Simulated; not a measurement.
# F4Ti: molecular dynamics

Purpose: to follow the molecule's vibrations and see whether its bonds hold. The start is relaxed first. Runs: 150 steps of 2 fs at constant energy, with velocities drawn for 300 K; 150 steps of 1 fs at constant energy, with velocities drawn for 500 K.

Method: RKS B3LYP/def2-SVP.

### Step 1. The structure to begin with

Bond lengths: Ti1–F2 1.830 Å, Ti1–F3 1.830 Å, Ti1–F4 1.829 Å, Ti1–F5 1.829 Å. Angles: F2–Ti1–F3 109.4°, F2–Ti1–F4 109.5°, F2–Ti1–F5 109.5°, F3–Ti1–F4 109.5°, F3–Ti1–F5 109.5°, F4–Ti1–F5 109.5°.

As a file:

```xyz
5

Ti    0.0000    0.0000    0.0000
F     0.0000    0.0000    1.8300
F     1.7257    0.0000   -0.6094
F    -0.8619    1.4933   -0.6094
F    -0.8619   -1.4933   -0.6094
```

### Step 2. Preparing the start

Input file input.yaml:

```yaml
crystal:
  periodic: [false, false, false]
  atoms:
    - { symbol: Ti, position_ang: [0.0, 0.0, 0.0] }
    - { symbol: F, position_ang: [0.0, 0.0, 1.83] }
    - { symbol: F, position_ang: [1.7257, 0.0, -0.6094] }
    - { symbol: F, position_ang: [-0.8619, 1.4933, -0.6094] }
    - { symbol: F, position_ang: [-0.8619, -1.4933, -0.6094] }
basis:
  gaussian: { orbitals: def2-SVP }
hamiltonian:
  xc: b3lyp
relax:
  f_tol: 0.02
  max_steps: 40
```

The run is started by

```sh
dft run input.yaml --threads 1 --pin off --max-ram 2048MiB --backend cpu --events-out ev --progress --plain --runs-dir out
```

The log of the run (excerpt; [...] marks lines left out):

```text
Warning: RAYON_NUM_THREADS=1 ignored (pool sized by the plan → 1); use --threads N
[...]
Functional definition: B3LYP
[...]
952 factors; integrals over basis functions are off by at most 1.4e-4 eV
[...]
mean field -33978.87619774 eV, -1248.7006685575 hartree, gradient 5.3e-5 eV, S^2 0.000000; 0 other end points of the search recorded, 0 dependent functions left out
[...]
reference -33978.87652551 eV, -1248.7006806026 hartree; 29, 29 occupied and 58, 58 virtual orbitals, 952 factors
relax step   1: F+E_penalty+E_count = -33978.87619774 eV  Δ(F+E_penalty+E_count) = +0.000e0 eV  max|allowed force component| = 2.786e0 eV/Å  Δτ_max = 0.0000 Å  (30 SCF iters, accepted)
[...]
relax step   3: F+E_penalty+E_count = -33979.44822498 eV  Δ(F+E_penalty+E_count) = -4.151e-2 eV  max|allowed force component| = 1.487e-1 eV/Å  Δτ_max = 0.0282 Å  (30 SCF iters, accepted)
[...]
relax step   4: F+E_penalty+E_count = -33979.44934961 eV  Δ(F+E_penalty+E_count) = -1.125e-3 eV  max|allowed force component| = 2.973e-3 eV/Å  Δτ_max = 0.0039 Å  (24 SCF iters, accepted)
952 factors; integrals over basis functions are off by at most 2.4e-4 eV
mean field -33979.44934961 eV, -1248.7217315000 hartree, gradient 5.4e-6 eV, S^2 0.000000; 1 other end points of the search recorded, 0 dependent functions left out
[...]
reference -33979.44967993 eV, -1248.7217436390 hartree; 29, 29 occupied and 58, 58 virtual orbitals, 952 factors
Total energy: -33979.44967993 eV, -1248.7217436390 hartree
Atom 0 at     0.000397     0.000000     0.000363 Å, force    -0.000128    -0.000000    -0.000027 eV/Å
Atom 1 at     0.000141     0.000000     1.735361 Å, force     0.000064    -0.000000    -0.002973 eV/Å
Atom 2 at     1.636241    -0.000000    -0.577771 Å, force    -0.002823     0.000000     0.001029 eV/Å
Atom 3 at    -0.817439     1.416602    -0.578077 Å, force     0.001444    -0.002366     0.000986 eV/Å
Atom 4 at    -0.817439    -1.416602    -0.578077 Å, force     0.001444     0.002366     0.000985 eV/Å
Dipole moment:     0.000027     0.000000     0.000006 e Å
```

Run time: 8.9 s. Hardware: 1 thread of AMD EPYC 9R45 (Zen 5), shared host; peak memory 0.21 GiB.

Relaxation path:

| step | energy from step 1 (eV) | largest force component (eV/Å) |
| --- | --- | --- |
| 1 | 0.0000 | 2.7862 |
| 2 | -0.5305 | 0.8673 |
| 3 | -0.5720 | 0.1487 |
| 4 | -0.5732 | 0.0030 |

Step 1 is the start.

After: Bond lengths: Ti1–F2 1.735 Å, Ti1–F3 1.735 Å, Ti1–F4 1.735 Å, Ti1–F5 1.735 Å. Angles: F2–Ti1–F3 109.5°, F2–Ti1–F4 109.5°, F2–Ti1–F5 109.5°, F3–Ti1–F4 109.5°, F3–Ti1–F5 109.5°, F4–Ti1–F5 109.5°.

### Step 3. Run 1

150 steps of 2 fs at constant energy, with velocities drawn for 300 K, from the relaxed start.

Input file input.yaml:

```yaml
crystal:
  periodic: [false, false, false]
  atoms:
    - { symbol: Ti, position_ang: [0.000397, 0.0, 0.000363] }
    - { symbol: F, position_ang: [0.000141, 0.0, 1.735361] }
    - { symbol: F, position_ang: [1.636241, 0.0, -0.577771] }
    - { symbol: F, position_ang: [-0.817439, 1.416602, -0.578077] }
    - { symbol: F, position_ang: [-0.817439, -1.416602, -0.578077] }
basis:
  gaussian: { orbitals: def2-SVP }
hamiltonian:
  xc: b3lyp
md:
  timestep: 2.0
  n_steps: 150
  ensemble: nve
  temperature: 300.0
  initial_velocities: maxwell_boltzmann
  seed: 557124
```

The run is started by

```sh
dft run input.yaml --threads 1 --pin off --max-ram 2048MiB --backend cpu --events-out ev --progress --plain --runs-dir out
```

The log of the run (excerpt; [...] marks lines left out):

```text
Warning: RAYON_NUM_THREADS=1 ignored (pool sized by the plan → 1); use --threads N
[...]
Functional definition: B3LYP
[...]
948 factors; integrals over basis functions are off by at most 2.4e-4 eV
[...]
mean field -33979.44934783 eV, -1248.7217314349 hartree, gradient 7.0e-5 eV, S^2 0.000000; 0 other end points of the search recorded, 0 dependent functions left out
[...]
reference -33979.44967815 eV, -1248.7217435739 hartree; 29, 29 occupied and 58, 58 virtual orbitals, 948 factors
md step     0: t =     0.00 fs  T =   300.0 K  F+E_penalty+E_count = -33979.44934783 eV  E_kin = 0.116334 eV  conserved = -33979.33301383 eV  (28 SCF iters)
[...]
md step    19: t =    38.00 fs  T =   146.4 K  F+E_penalty+E_count = -33979.38945652 eV  E_kin = 0.056761 eV  conserved = -33979.33269544 eV  (32 SCF iters)
[...]
md step    38: t =    76.00 fs  T =   238.7 K  F+E_penalty+E_count = -33979.42492896 eV  E_kin = 0.092562 eV  conserved = -33979.33236666 eV  (29 SCF iters)
[...]
md step    57: t =   114.00 fs  T =    65.7 K  F+E_penalty+E_count = -33979.35736546 eV  E_kin = 0.025489 eV  conserved = -33979.33187625 eV  (29 SCF iters)
[...]
md step    74: t =   148.00 fs  T =   133.2 K  F+E_penalty+E_count = -33979.38321888 eV  E_kin = 0.051641 eV  conserved = -33979.33157794 eV  (31 SCF iters)
md step    75: t =   150.00 fs  T =   127.6 K  F+E_penalty+E_count = -33979.38101202 eV  E_kin = 0.049477 eV  conserved = -33979.33153503 eV  (31 SCF iters)
```

### Step 4. The log goes on: dynamics from the start

The log, continued (excerpt; [...] marks lines left out):

```text
md step    76: t =   152.00 fs  T =   145.6 K  F+E_penalty+E_count = -33979.38813136 eV  E_kin = 0.056448 eV  conserved = -33979.33168342 eV  (30 SCF iters)
[...]
md step    94: t =   188.00 fs  T =    32.0 K  F+E_penalty+E_count = -33979.34389043 eV  E_kin = 0.012399 eV  conserved = -33979.33149155 eV  (32 SCF iters)
[...]
md step   112: t =   224.00 fs  T =   202.6 K  F+E_penalty+E_count = -33979.41083649 eV  E_kin = 0.078577 eV  conserved = -33979.33225936 eV  (31 SCF iters)
[...]
md step   130: t =   260.00 fs  T =   193.2 K  F+E_penalty+E_count = -33979.40781863 eV  E_kin = 0.074907 eV  conserved = -33979.33291146 eV  (32 SCF iters)
[...]
md step   148: t =   296.00 fs  T =   225.8 K  F+E_penalty+E_count = -33979.42021387 eV  E_kin = 0.087558 eV  conserved = -33979.33265568 eV  (32 SCF iters)
[...]
md step   149: t =   298.00 fs  T =   259.9 K  F+E_penalty+E_count = -33979.43370840 eV  E_kin = 0.100766 eV  conserved = -33979.33294266 eV  (32 SCF iters)
[...]
md step   150: t =   300.00 fs  T =   263.8 K  F+E_penalty+E_count = -33979.43521407 eV  E_kin = 0.102287 eV  conserved = -33979.33292680 eV  (30 SCF iters)
Total energy: -33979.43554438 eV, -1248.7212241673 hartree
Atom 0 at     0.002796     0.003633    -0.001416 Å, force    -0.148360    -0.302761     0.010697 eV/Å
Atom 1 at     0.033748     0.003596     1.734390 Å, force    -0.123359     0.013366    -0.046237 eV/Å
Atom 2 at     1.657882     0.000942    -0.519143 Å, force    -0.020349     0.017088    -0.138931 eV/Å
Atom 3 at    -0.852457     1.383527    -0.607588 Å, force     0.074114     0.134733     0.033849 eV/Å
Atom 4 at    -0.843713    -1.397219    -0.601742 Å, force     0.217954     0.137575     0.140622 eV/Å
Dipole moment:     0.008609     0.015145    -0.003429 e Å
```

Wall time 4 min (1 thread of AMD EPYC 9R45 (Zen 5), shared host); peak memory 0.2 GiB.

### Step 5. Frames and traces

The trajectory, every 11 steps (energies from step 0):

```csv
time (fs),T (K),potential energy change (meV/atom),total energy change (meV/atom)
0.0,300,0.0,0.00
22.0,185,9.0,0.09
44.0,114,14.6,0.12
66.0,153,11.6,0.24
88.0,118,14.5,0.31
110.0,14,22.5,0.32
132.0,83,17.1,0.29
154.0,181,9.4,0.21
176.0,171,10.1,0.08
198.0,174,9.8,0.07
220.0,265,2.7,0.01
242.0,223,6.0,0.04
264.0,122,14.0,0.16
286.0,130,13.4,0.23
300.0,264,2.8,0.02
```

time (fs), T (K) and a bar:
```
      0.0        300 ##############################
     14.0        170 ##############
     26.0         77 ###
     40.0        163 #############
     52.0         71 ##
     66.0        153 ############
     78.0        277 ###########################
     92.0        115 ########
    104.0        117 ########
    118.0        153 ############
    130.0         52 
    144.0        200 ##################
    156.0        223 #####################
    170.0         82 ####
    182.0        164 ##############
    196.0        132 ##########
    208.0         82 ####
    222.0        245 #######################
    234.0        162 #############
    248.0         71 ##
    260.0        193 #################
    274.0        112 #######
    286.0        130 #########
    300.0        264 ##########################
```

Maxima of the velocity power spectrum (cm⁻¹, relative height; resolution about 220 cm⁻¹): 220 (84), 830 (100).

### Step 6. Frames from the trajectory

Extended XYZ, with forces in eV/Å:

```xyz
5
time_fs=38.0 T=146 dE=0.0599
Ti    0.042    0.024   -0.010   -0.661   -0.787   -0.163
F    -0.108   -0.028    1.706    0.330    0.117    0.394
F     1.662   -0.031   -0.637    0.094    0.112    0.099
F    -0.845    1.412   -0.532    0.015    0.245   -0.213
F    -0.811   -1.413   -0.508    0.222    0.313   -0.116
5
time_fs=76.0 T=239 dE=0.0244
Ti    0.003    0.009    0.008   -0.604   -1.127   -0.547
F    -0.014    0.004    1.733    0.049    0.025    0.344
F     1.619   -0.003   -0.594    0.324    0.038   -0.033
F    -0.800    1.421   -0.573   -0.161    0.253   -0.092
F    -0.810   -1.445   -0.585    0.393    0.811    0.328
5
time_fs=112.0 T=29 dE=0.1065
Ti   -0.032   -0.002    0.024   -0.547   -1.638   -0.876
F     0.099    0.030    1.744   -0.265   -0.026    0.347
F     1.594    0.027   -0.521    0.464   -0.041   -0.240
F    -0.777    1.408   -0.617   -0.317    0.413   -0.020
F    -0.833   -1.460   -0.663    0.665    1.292    0.789
5
time_fs=150.0 T=128 dE=0.0683
Ti    0.010    0.018    0.006   -0.943   -1.899   -0.688
F     0.027    0.000    1.727   -0.051    0.063    0.409
F     1.643   -0.001   -0.542    0.333    0.063   -0.176
F    -0.837    1.387   -0.593   -0.163    0.535   -0.121
F    -0.856   -1.431   -0.606    0.824    1.238    0.576
5
time_fs=188.0 T=32 dE=0.1055
Ti    0.047    0.036   -0.007   -1.217   -2.055   -0.507
F    -0.096   -0.028    1.701    0.284    0.144    0.662
F     1.665   -0.028   -0.614    0.370    0.140   -0.031
F    -0.853    1.392   -0.543   -0.178    0.672   -0.323
F    -0.832   -1.425   -0.524    0.741    1.099    0.198
5
time_fs=224.0 T=203 dE=0.0385
Ti    0.005    0.013    0.006   -0.596   -1.400   -0.394
F    -0.052    0.003    1.731    0.125    0.041    0.331
F     1.613   -0.002   -0.613    0.423    0.053   -0.003
F    -0.785    1.429   -0.562   -0.302    0.425   -0.212
F    -0.787   -1.461   -0.570    0.350    0.882    0.278
5
time_fs=262.0 T=167 dE=0.0520
Ti   -0.037   -0.010    0.018    0.006   -0.780   -0.342
F     0.062    0.034    1.747   -0.217   -0.065    0.155
F     1.588    0.028   -0.541    0.390   -0.069   -0.150
F    -0.758    1.423   -0.608   -0.369    0.316   -0.062
F    -0.796   -1.459   -0.641    0.190    0.598    0.399
5
time_fs=300.0 T=264 dE=0.0141
Ti    0.003    0.004   -0.001   -0.148   -0.303    0.011
F     0.034    0.004    1.734   -0.123    0.013   -0.046
F     1.658    0.001   -0.519   -0.020    0.017   -0.139
F    -0.853    1.383   -0.608    0.074    0.135    0.034
F    -0.844   -1.397   -0.602    0.218    0.138    0.141
```

On run 1: The temperature starts at 300 K and averages 152 K in the second half, where it ranges from 23 to 268 K. About half is expected from a start at a minimum: kinetic energy passes into potential energy until both shares match. The total energy strays from its start by at most 0.34 meV/atom, 2.9 % of the mean kinetic energy, fair for a step of 2 fs. No bond forms or breaks.

### Step 7. Run 2

150 steps of 1 fs at constant energy, with velocities drawn for 500 K, from the relaxed start.

Edit input.yaml of step 3 so:

```diff
@@ -13,7 +13,7 @@
 md:
-  timestep: 2.0
+  timestep: 1.0
   n_steps: 150
   ensemble: nve
-  temperature: 300.0
+  temperature: 500.0
   initial_velocities: maxwell_boltzmann
-  seed: 557124
+  seed: 894677
```

The run is started by

```sh
dft run input.yaml --threads 1 --pin off --max-ram 2048MiB --backend cpu --events-out ev --progress --plain --runs-dir out
```

The log of the run (excerpt; [...] marks lines left out):

```text
Warning: RAYON_NUM_THREADS=1 ignored (pool sized by the plan → 1); use --threads N
[...]
Functional definition: B3LYP
[...]
948 factors; integrals over basis functions are off by at most 2.4e-4 eV
[...]
mean field -33979.44934783 eV, -1248.7217314349 hartree, gradient 7.0e-5 eV, S^2 0.000000; 0 other end points of the search recorded, 0 dependent functions left out
[...]
reference -33979.44967815 eV, -1248.7217435739 hartree; 29, 29 occupied and 58, 58 virtual orbitals, 948 factors
md step     0: t =     0.00 fs  T =   500.0 K  F+E_penalty+E_count = -33979.44934783 eV  E_kin = 0.193890 eV  conserved = -33979.25545783 eV  (28 SCF iters)
[...]
md step    19: t =    19.00 fs  T =   331.5 K  F+E_penalty+E_count = -33979.38396189 eV  E_kin = 0.128554 eV  conserved = -33979.25540817 eV  (31 SCF iters)
[...]
md step    38: t =    38.00 fs  T =   167.2 K  F+E_penalty+E_count = -33979.32015101 eV  E_kin = 0.064821 eV  conserved = -33979.25532958 eV  (30 SCF iters)
[...]
md step    57: t =    57.00 fs  T =   338.0 K  F+E_penalty+E_count = -33979.38644624 eV  E_kin = 0.131055 eV  conserved = -33979.25539089 eV  (32 SCF iters)
[...]
md step    74: t =    74.00 fs  T =   354.4 K  F+E_penalty+E_count = -33979.39257808 eV  E_kin = 0.137440 eV  conserved = -33979.25513835 eV  (31 SCF iters)
md step    75: t =    75.00 fs  T =   380.0 K  F+E_penalty+E_count = -33979.40252750 eV  E_kin = 0.147337 eV  conserved = -33979.25519044 eV  (31 SCF iters)
```

### Step 8. The output, continued: dynamics from the start

Output, continued (excerpt; [...] marks lines left out):

```text
md step    76: t =    76.00 fs  T =   405.8 K  F+E_penalty+E_count = -33979.41259927 eV  E_kin = 0.157353 eV  conserved = -33979.25524645 eV  (31 SCF iters)
[...]
md step    94: t =    94.00 fs  T =   214.7 K  F+E_penalty+E_count = -33979.33840275 eV  E_kin = 0.083261 eV  conserved = -33979.25514174 eV  (32 SCF iters)
[...]
md step   112: t =   112.00 fs  T =    21.3 K  F+E_penalty+E_count = -33979.26325710 eV  E_kin = 0.008249 eV  conserved = -33979.25500779 eV  (26 SCF iters)
[...]
md step   130: t =   130.00 fs  T =   150.6 K  F+E_penalty+E_count = -33979.31337749 eV  E_kin = 0.058410 eV  conserved = -33979.25496753 eV  (25 SCF iters)
[...]
md step   148: t =   148.00 fs  T =   324.5 K  F+E_penalty+E_count = -33979.38090450 eV  E_kin = 0.125834 eV  conserved = -33979.25507066 eV  (31 SCF iters)
[...]
md step   149: t =   149.00 fs  T =   310.7 K  F+E_penalty+E_count = -33979.37551736 eV  E_kin = 0.120476 eV  conserved = -33979.25504151 eV  (31 SCF iters)
[...]
md step   150: t =   150.00 fs  T =   303.3 K  F+E_penalty+E_count = -33979.37265376 eV  E_kin = 0.117626 eV  conserved = -33979.25502801 eV  (28 SCF iters)
Total energy: -33979.37298396 eV, -1248.7189251143 hartree
Atom 0 at     0.011174    -0.015911     0.010196 Å, force    -0.880798     1.914346    -1.293111 eV/Å
Atom 1 at    -0.010590    -0.021767     1.716524 Å, force     0.057229    -0.008594     0.944551 eV/Å
Atom 2 at     1.629677     0.022892    -0.587319 Å, force     0.307625    -0.096718    -0.037649 eV/Å
Atom 3 at    -0.829745     1.450703    -0.598280 Å, force     0.721869    -1.323808     0.582927 eV/Å
Atom 4 at    -0.814990    -1.411739    -0.554262 Å, force    -0.205924    -0.485225    -0.196718 eV/Å
Dipole moment:     0.047371    -0.087819     0.055200 e Å
```

Run time: 4.2 min. Hardware: 1 thread of AMD EPYC 9R45 (Zen 5), shared host; peak memory 0.21 GiB.

### Step 9. Frames and traces

The trajectory, every 11 steps (energies from step 0):

```
time (fs)  T (K)  potential energy change (meV/atom)  total energy change (meV/atom)
      0.0    500                                 0.0                            0.00
     11.0    269                                18.0                            0.09
     22.0    258                                18.8                            0.03
     33.0     51                                34.9                            0.08
     44.0    156                                26.7                            0.03
     55.0    261                                18.6                            0.04
     66.0    327                                13.5                            0.06
     77.0    430                                 5.5                            0.03
     88.0    252                                19.3                            0.08
     99.0    268                                18.0                            0.01
    110.0     12                                38.0                            0.10
    121.0    228                                21.1                            0.01
    132.0    189                                24.2                            0.09
    143.0    433                                 5.3                            0.02
    150.0    303                                15.3                            0.09
```

time (fs), T (K) and a bar:
```
      0.0        500 ##############################
      7.0        323 ###################
     13.0        290 #################
     20.0        314 ###################
     26.0        111 ######
     33.0         51 ##
     39.0        183 ###########
     46.0        114 ######
     52.0        140 ########
     59.0        387 #######################
     65.0        345 ####################
     72.0        312 ##################
     78.0        449 ###########################
     85.0        363 ######################
     91.0        194 ###########
     98.0        268 ################
    104.0        157 #########
    111.0         12 
    117.0        149 ########
    124.0        213 ############
    130.0        151 #########
    137.0        381 #######################
    143.0        433 ##########################
    150.0        303 ##################
```

### Step 10. Snapshots as a file

Positions (Å) and forces (eV/Å):

```xyz
5
time_fs=19.0 T=332 dE=0.0654
Ti    0.050    0.020   -0.018   -0.570   -0.153    0.336
F    -0.067   -0.010    1.716    0.274    0.052   -0.167
F     1.701   -0.048   -0.591   -0.260    0.144    0.062
F    -0.911    1.374   -0.535    0.375    0.051   -0.106
F    -0.846   -1.366   -0.541    0.181   -0.094   -0.125
5
time_fs=38.0 T=167 dE=0.1292
Ti    0.068    0.023   -0.019   -0.843    0.404   -0.263
F    -0.089   -0.011    1.693    0.334    0.037    0.458
F     1.721   -0.071   -0.594   -0.293    0.180    0.088
F    -0.951    1.363   -0.520    0.726   -0.204   -0.032
F    -0.849   -1.339   -0.528    0.076   -0.418   -0.251
5
time_fs=56.0 T=302 dE=0.0769
Ti    0.041    0.030   -0.022   -0.004   -1.238    0.943
F    -0.057   -0.003    1.724    0.235    0.068   -0.456
F     1.694   -0.062   -0.584   -0.225    0.216    0.013
F    -0.902    1.361   -0.527   -0.208    0.888   -0.439
F    -0.836   -1.371   -0.554    0.201    0.066   -0.061
5
time_fs=75.0 T=380 dE=0.0468
Ti    0.000   -0.010    0.010   -0.540    1.426   -1.009
F     0.016    0.013    1.727   -0.022   -0.073    0.524
F     1.633   -0.019   -0.571    0.011    0.018    0.014
F    -0.849    1.446   -0.582    0.684   -1.148    0.464
F    -0.798   -1.415   -0.596   -0.133   -0.223    0.006
5
time_fs=94.0 T=215 dE=0.1109
Ti   -0.059   -0.003    0.009    1.142   -1.606    1.029
F     0.082    0.019    1.767   -0.335   -0.030   -0.728
F     1.571    0.031   -0.558    0.133   -0.065   -0.078
F    -0.727    1.428   -0.598   -0.913    1.217   -0.474
F    -0.774   -1.472   -0.632   -0.027    0.484    0.250
5
time_fs=112.0 T=21 dE=0.1861
Ti   -0.065   -0.040    0.036   -0.090    2.058   -1.539
F     0.097    0.017    1.741   -0.229   -0.126    0.829
F     1.539    0.065   -0.557    0.519   -0.267   -0.107
F    -0.707    1.495   -0.640    0.102   -1.433    0.742
F    -0.763   -1.476   -0.632   -0.302   -0.231    0.075
5
time_fs=131.0 T=165 dE=0.1305
Ti   -0.055    0.000    0.006    1.334   -2.045    1.254
F     0.065   -0.003    1.772   -0.292    0.042   -0.932
F     1.578    0.058   -0.572   -0.050   -0.138    0.016
F    -0.712    1.424   -0.605   -1.082    1.492   -0.571
F    -0.789   -1.479   -0.608    0.090    0.648    0.233
5
time_fs=150.0 T=303 dE=0.0767
Ti    0.011   -0.016    0.010   -0.881    1.914   -1.293
F    -0.011   -0.022    1.716    0.057   -0.009    0.945
F     1.630    0.023   -0.587    0.308   -0.097   -0.038
F    -0.830    1.451   -0.598    0.722   -1.324    0.583
F    -0.815   -1.412   -0.554   -0.206   -0.485   -0.197
```

Reading of run 2. The temperature starts at 500 K and averages 255 K in the second half, where it ranges from 12 to 468 K. About half is expected from a start at a minimum: kinetic energy passes into potential energy until both shares match. The total energy strays from its start by at most 0.10 meV/atom, 0.5 % of the mean kinetic energy, which is good for a step of 1 fs. The bonds all hold.

### Step 11. Summary of results

| quantity | value |
| --- | --- |
| relaxation of the start | 3 moves, 0.573 eV lower |
| run 1: length | 150 steps of 2 fs |
| run 1: temperature, first and last step | 300 and 264 K |
| run 1: temperature, second half | mean 152 K, from 23 to 268 K |
| run 1: potential energy, second half | +12 meV/atom from this run's first step |
| run 1: largest change of the total energy | 0.34 meV/atom |
| run 1: bonds formed or broken | 0 |
| run 2: length | 150 steps of 1 fs |
| run 2: temperature, first and last step | 500 and 303 K |
| run 2: temperature, second half | mean 255 K, from 12 to 468 K |
| run 2: potential energy, second half | +19 meV/atom from this run's first step |
| run 2: largest change of the total energy | 0.10 meV/atom |
| run 2: bonds formed or broken | 0 |

Mean temperatures of the second halves: 152 K, 255 K. No bond formed or broke in any run. 150 fs on 5 atoms is far too short and small for converged averages.
